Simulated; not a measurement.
# Hg2H3: what a guessed cell relaxes into, part 2 of 2

Where does this trial cell of Hg2H3 go when cell and atoms are let free?

DFT PBE, scalar-relativistic, plane waves, PAW. Earlier steps stand in the parts before.

### 4 Final relaxation

The end of the coarse run is made exact in the group found at a tolerance of 0.06 Å and reduced to its primitive cell.

The input, input.yaml:

```yaml
crystal:
  lattice:
    - [4.0267809892, 0.0, 0.0]
    - [0.0, 4.0267809892, 0.0]
    - [0.0, 0.0, 4.0267809892]
  atoms:
    - { symbol: Hg, position: [0.0, 0.0, 0.0] }
    - { symbol: Hg, position: [0.5, 0.5, 0.5] }
    - { symbol: H, position: [0.0, 0.5, 0.5] }
    - { symbol: H, position: [0.5, 0.0, 0.5] }
    - { symbol: H, position: [0.5, 0.5, 0.0] }
basis:
  ecutwfc: 420
kpoints:
  mp_grid: { grid: [10, 10, 10] }
hamiltonian:
  xc: pbe
scf:
  occupations: { method: gaussian, width: 0.1 }
output:
  forces: true
  stress: true
  eigenvalues: true
  write_density: true
  write_potential: true
  elf: true
  volumetric_format: npy
relax:
  adjacent_minimum: "off"
  f_tol: 0.01
  max_steps: 80
  cell: { stress_tol: 0.05 }
```

On the command line:

```
$ dft run input.yaml --threads 1 --pin off --max-ram 2048MiB --backend cpu --events-out ev --progress --plain --runs-dir out
```

Standard output:

```text
Warning: RAYON_NUM_THREADS=1 ignored (pool sized by the plan → 1); use --threads N
Engine: dft, x86_64-unknown-linux-gnu
Pseudopotentials: kind: paw
Pseudopotential: Hg, paw, valence charge 20, recommended cutoff 420 eV (normal), Hg.paw
Pseudopotential: H, paw, valence charge 1, recommended cutoff 420 eV (normal), H.paw
Functional definition: PBE
  parameter kappa = 0.804
  parameter beta = 0.06672455060314922
  exchange = pbe_x(kappa = kappa, mu = beta*pi^2/3)
  correlation = pbe_c(beta = beta)
Crystal: 5 atoms, lattice volume = 65.294 Å³
Basis set: ecut = 420 eV, 1309 PW (Γ), exchange–correlation on 54×54×54 points (8 copies of the dense FFT grid, shifted against one another)
Bands: 27, of which v1, the nominal top of the filled ones, is band 22 counted from 1 (21 counted from 0)
Symmetry: 48 space group operations
Space group: Pm-3m (ITA 221), of the structure as read, at distance tolerance 4.0e-5 Å
k-points: 56 of 1000
Non-local potential: Hg, projectors of the file, l = 0: 3, l = 1: 2, l = 2: 2, l = 3: 1
Non-local potential: H, projectors of the file, l = 0: 2, l = 1: 1
PAW form: soft (Blöchl's): semilocal exchange-correlation on the pseudo side does not see the compensation charge
PAW one-centre angular grid: Hg, 590 points (default); XC on 64 Gauss nodes
PAW one-centre angular grid: H, 110 points (default); XC on 64 Gauss nodes
Initial density: superposition of atomic densities (neutral atoms: chi_scale 0, normalization atom), corrected by the library's trained network
Initial wavefunctions: pseudopotential atomic-orbital guess
Functional: x = pbe(κ = 0.804, μ = 0.2195149727645171), c = pbe(β = 0.06672455060314922)
SCF iter   1: F=—  HF=-27671.411034 eV  |F-HF|=—  |Δ(HF+E_count)|=         —  Δρ=8.88e-3  dr2=8.98e-2  ethr=1.77e-3  ⟨swp⟩=5.9  Hψ=6108  notcnv=0
preconditioner: auto → Kerker (q_TF=auto, 2.545 Å⁻¹)  [metal: Δε(μ)=0.021 eV  Ē_g=10.887 eV  σ=0.100 eV  W_gap=0.12  n_scr=18 (ndim 8)  ℏωp=23.9 eV  f_vac=0.000  D(μ)=1.96/eV (n_scr^D=18)]
SCF iter   2: F=—  HF=-27671.392993 eV  |F-HF|=—  |Δ(HF+E_count)|=   1.80e-2  Δρ=4.81e-3  dr2=3.17e-2  ethr=2.09e-4  ⟨swp⟩=1.0  Hψ=1960  notcnv=0
SCF iter   3: F=—  HF=-27671.382786 eV  |F-HF|=—  |Δ(HF+E_count)|=   1.02e-2  Δρ=1.18e-3  dr2=1.47e-3  ethr=7.37e-5  ⟨swp⟩=2.0  Hψ=1677  notcnv=0
SCF iter   4: F=—  HF=-27671.382622 eV  |F-HF|=—  |Δ(HF+E_count)|=   1.64e-4  Δρ=3.96e-4  dr2=1.03e-4  ethr=3.42e-6  ⟨swp⟩=2.0  Hψ=2025  notcnv=0  defer=28
SCF iter   5: F=—  HF=-27671.382638 eV  |F-HF|=—  |Δ(HF+E_count)|=   1.58e-5  Δρ=9.90e-5  dr2=8.78e-6  ethr=2.41e-7  ⟨swp⟩=2.4  Hψ=2347  notcnv=0  defer=28
SCF iter   6: F=—  HF=-27671.382662 eV  |F-HF|=—  |Δ(HF+E_count)|=   2.43e-5  Δρ=2.43e-5  dr2=4.46e-7  ethr=2.04e-8  ⟨swp⟩=2.1  Hψ=2081  notcnv=0  defer=31
SCF iter   7: F=-27671.382663 eV  HF=-27671.382663 eV  |F-HF|=4.13e-8  |Δ(HF+E_count)|=   4.25e-7  Δρ=8.00e-6  dr2=3.52e-8  ethr=2.33e-10  ⟨swp⟩=11.7  Hψ=9787  notcnv=0
SCF 1 converged in 7 iterations: F = -27671.382663 eV  dr2 = 3.52e-8
relax step   1: F+E_penalty+E_count = -27671.38266274 eV  Δ(F+E_penalty+E_count) = +0.000e0 eV  max|allowed force component| = 6.704e-29 eV/Å  Δτ_max = 0.0000 Å  P = +0.278 GPa  Ω = 65.294 Å³  (7 SCF iters, dr2 threshold 1.00e-7 eV, accepted)
Crystal: 5 atoms, lattice volume = 65.839 Å³
Initial density: handed on by an earlier stage of this run
Initial wavefunctions: those handed on with the density
iter 1 solved again at ethr=4.03e-7 eV; its pass at ethr=3.10e-3 eV (dr2=1.73e-4 eV) is discarded
SCF iter   1: F=—  HF=-27671.382514 eV  |F-HF|=—  |Δ(HF+E_count)|=         —  Δρ=5.83e-4  dr2=2.68e-4  ethr=4.03e-7  ⟨swp⟩=2.0  Hψ=7190  notcnv=0
preconditioner: auto → Kerker (q_TF=auto, 2.541 Å⁻¹)  [metal: Δε(μ)=0.038 eV  Ē_g=10.808 eV  σ=0.100 eV  W_gap=0.21  n_scr=18 (ndim 8)  ℏωp=23.8 eV  f_vac=0.000  D(μ)=1.76/eV (n_scr^D=6)]
SCF iter   2: F=—  HF=-27671.382443 eV  |F-HF|=—  |Δ(HF+E_count)|=   7.11e-5  Δρ=2.54e-4  dr2=5.24e-5  ethr=4.03e-7  ⟨swp⟩=2.0  Hψ=2026  notcnv=0
SCF iter   3: F=—  HF=-27671.382425 eV  |F-HF|=—  |Δ(HF+E_count)|=   1.82e-5  Δρ=6.01e-5  dr2=2.25e-6  ethr=1.22e-7  ⟨swp⟩=2.0  Hψ=2163  notcnv=0
SCF iter   4: F=-27671.382425 eV  HF=-27671.382425 eV  |F-HF|=2.80e-8  |Δ(HF+E_count)|=   2.54e-8  Δρ=1.51e-5  dr2=1.07e-7  ethr=4.50e-10  ⟨swp⟩=6.3  Hψ=9549  notcnv=0
SCF 2 converged in 4 iterations: F = -27671.382425 eV  dr2 = 1.07e-7
relax step   2: F+E_penalty+E_count = -27671.38242471 eV  Δ(F+E_penalty+E_count) = +2.380e-4 eV  max|allowed force component| = 6.318e-30 eV/Å  Δτ_max = 0.0000 Å  P = -0.152 GPa  Ω = 65.839 Å³  energy of the carried Pulay correction = -4.470e-4 eV  (4 SCF iters, dr2 threshold 1.94e-7 eV, accepted)
Crystal: 5 atoms, lattice volume = 65.645 Å³
iter 1 solved again at ethr=5.04e-8 eV; its pass at ethr=3.10e-3 eV (dr2=2.17e-5 eV) is discarded
SCF iter   1: F=—  HF=-27671.382688 eV  |F-HF|=—  |Δ(HF+E_count)|=         —  Δρ=2.11e-4  dr2=3.41e-5  ethr=5.04e-8  ⟨swp⟩=2.0  Hψ=7195  notcnv=0
preconditioner: auto → Kerker (q_TF=auto, 2.543 Å⁻¹)  [metal: Δε(μ)=0.046 eV  Ē_g=10.814 eV  σ=0.100 eV  W_gap=0.25  n_scr=18 (ndim 8)  ℏωp=23.8 eV  f_vac=0.000  D(μ)=1.76/eV (n_scr^D=6)]
SCF iter   2: F=—  HF=-27671.382678 eV  |F-HF|=—  |Δ(HF+E_count)|=   9.95e-6  Δρ=9.00e-5  dr2=6.32e-6  ethr=5.04e-8  ⟨swp⟩=2.0  Hψ=2065  notcnv=0
SCF iter   3: F=—  HF=-27671.382676 eV  |F-HF|=—  |Δ(HF+E_count)|=   2.07e-6  Δρ=2.04e-5  dr2=2.46e-7  ethr=1.47e-8  ⟨swp⟩=2.0  Hψ=2160  notcnv=0
SCF iter   4: F=-27671.382676 eV  HF=-27671.382676 eV  |F-HF|=8.80e-10  |Δ(HF+E_count)|=   1.62e-8  Δρ=4.78e-6  dr2=8.97e-9  ethr=1.34e-10  ⟨swp⟩=7.9  Hψ=8376  notcnv=0
SCF 3 converged in 4 iterations: F = -27671.382676 eV  dr2 = 8.97e-9
relax step   3: F+E_penalty+E_count = -27671.38267600 eV  Δ(F+E_penalty+E_count) = -2.513e-4 eV  max|allowed force component| = 6.528e-30 eV/Å  Δτ_max = 0.0000 Å  P = -0.002 GPa  Ω = 65.645 Å³  energy of the carried Pulay correction = -2.887e-4 eV  (4 SCF iters, dr2 threshold 5.78e-8 eV, accepted)
Initial wavefunctions: pseudopotential atomic-orbital guess (no wavefunctions were taken with the density)
iter 1 solved again at ethr=2.01e-8 eV; its pass at ethr=3.10e-3 eV (dr2=8.62e-6 eV) is discarded
SCF iter   1: F=—  HF=-27671.382963 eV  |F-HF|=—  |Δ(HF+E_count)|=         —  Δρ=1.62e-5  dr2=3.10e-8  ethr=2.01e-8  ⟨swp⟩=3.5  Hψ=10144  notcnv=0
preconditioner: auto → Kerker (q_TF=auto, 2.543 Å⁻¹)  [metal: Δε(μ)=0.045 eV  Ē_g=10.817 eV  σ=0.100 eV  W_gap=0.25  n_scr=18 (ndim 8)  ℏωp=23.8 eV  f_vac=0.000  D(μ)=1.76/eV (n_scr^D=6)]
SCF iter   2: F=—  HF=-27671.382963 eV  |F-HF|=—  |Δ(HF+E_count)|=   3.05e-7  Δρ=8.67e-6  dr2=9.58e-9  ethr=7.20e-11  ⟨swp⟩=2.0  Hψ=2268  notcnv=0
SCF iter   3: F=—  HF=-27671.382963 eV  |F-HF|=—  |Δ(HF+E_count)|=   2.56e-8  Δρ=8.89e-7  dr2=3.76e-10  ethr=2.23e-11  ⟨swp⟩=2.0  Hψ=2265  notcnv=0
SCF iter   4: F=—  HF=-27671.382963 eV  |F-HF|=—  |Δ(HF+E_count)|=  2.69e-10  Δρ=3.12e-7  dr2=5.72e-11  ethr=1.00e-12  ⟨swp⟩=6.6  Hψ=6673  notcnv=0
SCF iter   5: F=-27671.382963 eV  HF=-27671.382963 eV  |F-HF|=7.28e-12  |Δ(HF+E_count)|=  3.64e-11  Δρ=5.19e-8  dr2=2.10e-12  ethr=1.00e-12  ⟨swp⟩=5.4  Hψ=6051  notcnv=0
SCF 4 converged in 5 iterations: F = -27671.382963 eV  dr2 = 2.10e-12
relax step   4: F+E_penalty+E_count = -27671.38296342 eV  Δ(F+E_penalty+E_count) = -2.874e-4 eV  max|allowed force component| = 1.971e-29 eV/Å  Δτ_max = 0.0000 Å  P = -0.001 GPa  Ω = 65.645 Å³  stress off target by 6.30e-4 GPa  SCF on the basis re-selected at this cell (its energy is not comparable with the rows above)  (5 SCF iters)
basis re-selected at this cell: Δ(F+E_penalty+E_count) = -2.874e-4 eV, ΔP = +0.001 GPa vs the last step (what re-selecting the basis moved, of the pressure what is left beyond the Pulay correction that the steps carried, after the strain that the cell walked since its last selection, with what the two solves' SCF thresholds leave and, on support functions, any second-order correction that the steps lacked; it is no measure of the basis error at this ecutwfc). This SCF's stress stands 6.30e-4 GPa from its target on what of the cell is left free (relax.cell.stress_tol is 5.00e-2 GPa) and its largest allowed force component is 1.97e-29 eV/Å (relax.f_tol is 1.00e-2 eV/Å): within both
SCF converged after 5 iterations
Free energy (F): -27671.382963 eV
Harris-Foulkes:  -27671.382963 eV  (|F-HF|=7.28e-12)
Internal energy: -27671.374172 eV  (E = F + TS)
E sigma→0 (E₀):  -27671.378568 eV
Entropy (-TS):   -0.008792 eV (-1.758 meV/atom)
Fermi energy:    9.919889 eV
--- Per-component energies (eV) ---
  E_band       = -935.311087
  E_kinetic    = 1244.309603
  E_local      = -5803.473518  (includes V_loc(G=0)·N_el)
  E_nonlocal   = 147.603673
  E_hartree    = 2459.527047
  E_xc         = -466.390416
  E_vxc        = -557.642943  (∫ρ·V_xc dr)
  E_paw        = -19890.000635  (= ΣΔE_a)
  E_vpaw       = -885.160769  (= ΣTr[D̂ρ^β])
  E_aug_tail   = -0.001154  (compensation charges beyond the density's cutoff)
  E_ewald      = -5362.948772
  E_smearing   = -0.008792  (= −TS)
  E_closure    = 0.000000  (closes the sum)
  Σ components = -27671.382963   (vs F -27671.382963, Δ=0.00e0)
--- Forces (eV/Å), atoms counted from 1 ---
  atom   1  Hg    -0.00000000    -0.00000000     0.00000000
  atom   2  Hg    -0.00000000     0.00000000    -0.00000000
  atom   3  H      0.00000000    -0.00000000    -0.00000000
  atom   4  H     -0.00000000    -0.00000000     0.00000000
  atom   5  H      0.00000000    -0.00000000    -0.00000000
  max |Σ_I F_I| component: 1.11e-29 eV/Å
--- Stress (GPa, compression-positive) ---
       -0.000630       0.000000      -0.000000
        0.000000      -0.000630       0.000000
       -0.000000       0.000000      -0.000630
  P = ⅓ Tr σ = -0.0006 GPa (-0.006 kbar)
--- Band table (eV; the first three rows and the last of 56) ---
  k-point 0: bands = ["-105.2500", "-103.5818", "-53.6643", "-53.6643", "-53.6643", "-52.0420", "-52.0420", "-52.0420", "0.7703", "1.5883", "1.5883", "3.0826", "3.0826", "3.0826", "4.3670", "4.3670", "4.6559", "4.6559", "4.6559", "9.9512", "11.5352", "11.5352", "12.7958", "12.7958", "12.7958", "19.8525", "21.4028"]
  k-point 1: bands = ["-105.2500", "-103.5818", "-53.6644", "-53.6643", "-53.6643", "-52.0421", "-52.0420", "-52.0420", "0.8628", "1.5986", "1.6444", "3.0778", "3.0778", "3.0899", "4.3582", "4.3806", "4.6311", "4.6311", "4.6477", "9.4815", "10.8651", "11.5282", "12.9467", "12.9467", "13.9451", "18.9474", "21.0075"]
  k-point 2: bands = ["-105.2500", "-103.5818", "-53.6647", "-53.6643", "-53.6643", "-52.0422", "-52.0420", "-52.0420", "1.1049", "1.6262", "1.8345", "3.0654", "3.0654", "3.1095", "4.3347", "4.4129", "4.5676", "4.5676", "4.6259", "8.1885", "10.5446", "11.5093", "13.3849", "13.3849", "15.5370", "17.6053", "19.9626"]
  k-point 55: bands = ["-105.2500", "-103.5818", "-53.6652", "-53.6652", "-53.6652", "-52.0425", "-52.0425", "-52.0425", "2.8678", "2.8678", "2.8678", "3.0329", "3.0329", "3.7981", "3.7981", "3.7981", "4.7061", "4.7061", "7.2766", "7.2766", "7.2766", "7.4176", "8.9478", "12.7435", "12.7435", "12.7435", "23.1247"]
--- Relaxed structure (3 steps of the walk, 3 accepted, 1 SCFs on fresh bases) ---
  F+E_penalty+E_count = -27671.38296342 eV   max|allowed force component| = 1.971e-29 eV/Å   (the final SCF, on the basis selected at the relaxed cell)
  cell:  # Å, volume = 65.6455 Å³
    - [4.033990929896663, -1.1716073828355684e-33, -1.1234591342258874e-34]
    - [-1.1716073828355684e-33, 4.033990929896663, -1.6049416203226965e-35]
    - [-8.024708101613482e-35, -1.6049416203226965e-35, 4.033990929896663]
  atoms:
    - { symbol: Hg, position: [-1.0960589781671163e-36, -9.216859587536604e-37, -4.982086262886689e-38] }
    - { symbol: Hg, position: [0.5, 0.5, 0.5] }
    - { symbol: H, position: [-7.2240250858112486e-37, 0.5, 0.5] }
    - { symbol: H, position: [0.5, -1.743730193315263e-37, 0.5] }
    - { symbol: H, position: [0.5, 0.5, -1.7437301922278254e-37] }
```

Wall time 13 s (1 thread of AMD EPYC 7R13 (Zen 3), shared host); peak memory 0.4 GiB.

The steps of the relaxation:

```
step  energy from step 1 (eV/cell)  largest force component (eV/Å)  pressure (GPa)  volume (Å³)
   1                        0.0000                          0.0000            0.28        65.29
   2                        0.0002                          0.0000           -0.15        65.84
   3                        0.0000                          0.0000            0.00        65.65
   4                       -0.0003                          0.0000            0.00        65.65
```

Step 1 is the start. Step 4 repeats the geometry before it on a plane-wave basis chosen anew for that cell, so its energy need not be comparable with the rows above.

|  | before | after | change |
| --- | --- | --- | --- |
| a (Å) | 4.027 | 4.034 | +0.2 % |
| b (Å) | 4.027 | 4.034 | +0.2 % |
| c (Å) | 4.027 | 4.034 | +0.2 % |
| volume (Å³/atom) | 13.06 | 13.13 | +0.5 % |
| shortest distance (Å) | 2.013 | 2.017 | +0.2 % |
| space group (0.01 Å) | Pm-3m | Pm-3m | same |

Forces and stress were held to the start's 48 operations: a distortion of lower symmetry was not tested.

Density in a lattice plane of the grid's cell (edges 4.03 and 4.03 Å, at 0.500 of the third edge), which holds Hg and H.

Values in e/Å³, 12 rows by 12 columns:
```
 0.04  0.04  0.05  0.08  0.18  0.45  0.70  0.45  0.18  0.08  0.05  0.04
 0.05  0.05  0.06  0.10  0.19  0.34  0.42  0.34  0.19  0.10  0.06  0.05
 0.08  0.08  0.10  0.16  0.34  0.67  0.86  0.67  0.34  0.16  0.10  0.08
 0.20  0.18  0.19  0.34  0.96  2.92  4.08  2.92  0.96  0.34  0.19  0.18
 0.66  0.45  0.34  0.67  2.92  8.40 11.49  8.40  2.92  0.67  0.34  0.45
 1.31  0.70  0.42  0.86  4.08 11.49 15.90 11.49  4.08  0.86  0.42  0.70
 0.66  0.45  0.34  0.67  2.92  8.40 11.49  8.40  2.92  0.67  0.34  0.45
 0.20  0.18  0.19  0.34  0.96  2.92  4.08  2.92  0.96  0.34  0.19  0.18
 0.08  0.08  0.10  0.16  0.34  0.67  0.86  0.67  0.34  0.16  0.10  0.08
 0.05  0.05  0.06  0.10  0.19  0.34  0.42  0.34  0.19  0.10  0.06  0.05
 0.04  0.04  0.05  0.08  0.18  0.45  0.70  0.45  0.18  0.08  0.05  0.04
 0.04  0.04  0.05  0.08  0.20  0.66  1.31  0.66  0.20  0.08  0.05  0.04
```
Columns run along the first of these edges and rows up along the second, over one cell in 12 and 12 even steps from the bottom left corner. Atoms in the plane (fractional): Hg at (0.50, 0.50), H at (1.00, 0.50), H at (0.50, 1.00).

ELF in the same plane.

Ten even steps from '0' (0.03) to '9' (1.00):
```
000000147999999974100000
000000135788988753100000
000000123455555432100000
000000112223332221100000
111111122222222222111111
544222222333333322222244
886432223444444432223468
998642234455555443224689
999743234456665443234799
999743234556765543234799
999743234456665443234799
998642234455555443224689
886432223444444432223468
544222222333333322222244
111111122222222222111111
000000112223332221100000
000000123455555432100000
000000135788988753100000
000000147999999974100000
000000148999999984100000
```
Columns run along the first of these edges and rows up along the second, over one cell in 24 and 20 even steps from the bottom left corner. Atoms in the plane (fractional): Hg at (0.50, 0.50), H at (1.00, 0.50), H at (0.50, 1.00).

Both are smooth fields of the valence electrons: close to the nuclei they are not physical.

Maxima of ELF outside the ion cores: 1.00 at H.

### 5 Summary of results

The summary covers parts 1 to 2. Changes of volume or cell count from the first structure of part 1.

| quantity | value |
| --- | --- |
| symmetry at the end (tolerance 0.05 Å) | space group Pm-3m (No. 221) |
| conventional cell | a = 4.034 Å, b = 4.034 Å, c = 4.034 Å, α = 90.00°, β = 90.00°, γ = 90.00° |
| volume | 13.13 Å³/atom |
| energy over the elements (uncorrected; H, N, O, F and Cl as molecules) | +0.62 eV/atom |
| gap on the mesh | none (metal) |

In words: The space group Pm-3m (No. 221) is kept, and the volume per atom shrinks by 12.2 % from the first guess. The formation energy is positive, so the separate elements lie lower. No finished test with a distortion of lower symmetry is shown, so the end may be a saddle point. The runs treat Hg without spin-orbit coupling.
